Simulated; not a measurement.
Write a Python script for the DFT code, driven from Python that makes vertical energies of changing the electron count of CH₃ClOSi, SMILES Cl[SiH]1CO1. Settings (for the species named): MP2, def2-SVPD basis, multiplicity 1.

```xyz
7

Cl    1.3091   -1.8013   -1.1375
Si   -0.1873   -0.8372   -0.0620
C    -0.1623    1.0024   -0.0441
O     0.6997    0.2511    0.8991
H    -1.0033   -1.6913    0.8168
H     0.3959    1.4999   -0.8426
H    -0.9905    1.5085    0.3246
```

`ch3closi.py`:
```python
import dft


def energy(molecule, charge=0, unpaired=0):
    calc = molecule.calculation().basis(gaussian="def2-SVPD").correlation("MP2")
    if charge:
        calc = calc.charge(charge)
    if unpaired:
        calc = calc.spin("collinear", total=unpaired)
    return calc.run(threads=1, backend="cpu").report["free_energy_ev"]

system = (
    dft.Crystal.molecule()
    .atom("Cl", (1.3091, -1.8013, -1.1375))
    .atom("Si", (-0.1873, -0.8372, -0.062))
    .atom("C", (-0.1623, 1.0024, -0.0441))
    .atom("O", (0.6997, 0.2511, 0.8991))
    .atom("H", (-1.0033, -1.6913, 0.8168))
    .atom("H", (0.3959, 1.4999, -0.8426))
    .atom("H", (-0.9905, 1.5085, 0.3246))
)

parent = energy(system, 0, 0)
cation = energy(system, 1, 1)
print(f"E(N)   = {parent:.5f} eV")
print(f"E(N-1) = {cation:.5f} eV  (1 unpaired)")
print(f"vertical ionisation energy {cation - parent:.3f} eV")
anion = energy(system, -1, 1)
print(f"E(N+1) = {anion:.5f} eV  (1 unpaired)")
print(f"vertical electron affinity {parent - anion:.3f} eV" + ("" if anion < parent else " (unbound in this basis)"))
print(f"fundamental gap IP - EA = {cation + anion - 2 * parent:.3f} eV")
```

`python ch3closi.py` gives:
```text
E(N)   = -23488.39527 eV
E(N-1) = -23477.35657 eV  (1 unpaired)
vertical ionisation energy 11.039 eV
E(N+1) = -23487.95472 eV  (1 unpaired)
vertical electron affinity -0.441 eV (unbound in this basis)
fundamental gap IP - EA = 11.479 eV
```

At this unrelaxed geometry removing an electron costs 11.04 eV and an added one is unbound in this basis (by 0.44 eV).

What to keep in mind:
- Total energies depend on the basis set; only differences at equal settings carry meaning.
- The geometry is a force-field or estimated start, not a minimum of this method, and the basis set is short of its limit. All parts are taken at fixed geometry, without zero-point energy. At an unrelaxed start these energies can be a whole eV from those at the minimum, and a small affinity can change sign.
- A negative electron affinity means that the anion is unbound here; its size hangs on the basis and tends to about zero as the basis grows, and so does its part in any gap built on it.
- Wall time of the script: 20 s on 1 thread of Arm Neoverse V2 (shared host), peak memory 0.37 GiB.

(Lines on the test bed's own set-up are left out of the output.)
